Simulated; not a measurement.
# Sn4As3: the cost of one run

Method: DFT r²SCAN, scalar-relativistic, plane waves, PAW (the target; the first runs use scalar-relativistic PBE).

**1. The structure to begin with**

It takes space group R-3m (No. 166, trigonal). The conventional cell has a = 4.083 Å, b = 4.083 Å, c = 36.002 Å, α = 90.00°, β = 90.00°, γ = 120.00°. Around Sn (site symmetry 3m) lie 3 Sn at 2.91 Å and 3 As at 2.92 Å. Sn (site symmetry 3m) has 6 As at 2.92 Å as nearest neighbours. As (site symmetry -3m) is surrounded by 6 Sn at 2.92 Å. Around As (site symmetry 3m) lie 6 Sn at 2.92 Å.

Coordinates:

```cif
data_structure
_symmetry_space_group_name_H-M 'P 1'
_symmetry_Int_Tables_number 1
_cell_length_a 12.2300
_cell_length_b 12.2300
_cell_length_c 12.2300
_cell_angle_alpha 19.220
_cell_angle_beta 19.220
_cell_angle_gamma 19.220
_cell_volume 173.29
loop_
_atom_site_label
_atom_site_type_symbol
_atom_site_fract_x
_atom_site_fract_y
_atom_site_fract_z
_atom_site_occupancy
Sn1 Sn 0.85710 0.85710 0.85710 1
Sn2 Sn 0.14290 0.14290 0.14290 1
Sn3 Sn 0.71430 0.71430 0.71430 1
Sn4 Sn 0.28570 0.28570 0.28570 1
As1 As 0.00000 0.00000 0.00000 1
As2 As 0.57140 0.57140 0.57140 1
As3 As 0.42860 0.42860 0.42860 1
```

**2. Relaxing cell and atoms (PBE, 6×6×6 mesh)**

Input file input.yaml:

```yaml
crystal:
  lattice:
    - [2.041686387, 1.1787681851, 12.0006217449]
    - [-2.041686387, 1.1787681851, 12.0006217449]
    - [0.0, -2.3575363702, 12.0006217449]
  atoms:
    - { symbol: Sn, position: [0.8571, 0.8571, 0.8571] }
    - { symbol: Sn, position: [0.1429, 0.1429, 0.1429] }
    - { symbol: Sn, position: [0.7143, 0.7143, 0.7143] }
    - { symbol: Sn, position: [0.2857, 0.2857, 0.2857] }
    - { symbol: As, position: [0.0, 0.0, 0.0] }
    - { symbol: As, position: [0.5714, 0.5714, 0.5714] }
    - { symbol: As, position: [0.4286, 0.4286, 0.4286] }
basis:
  ecutwfc: 420
  ecutrho_ratio: 4
kpoints:
  mp_grid: { grid: [6, 6, 6] }
hamiltonian:
  xc: pbe
scf:
  occupations: { method: gaussian, width: 0.05 }
output:
  forces: true
  stress: true
  eigenvalues: true
relax:
  f_tol: 0.03
  max_steps: 60
  cell: { stress_tol: 0.3 }
```

Run with:

```bash
dft run input.yaml --threads 4 --pin off --max-ram 10240MiB --backend cpu --events-out ev --progress --plain --runs-dir out
```

What time and memory should one allow on 4 threads of Intel Xeon at 2.70GHz, shared host?

About 55 s, with a peak of 0.79 GiB.
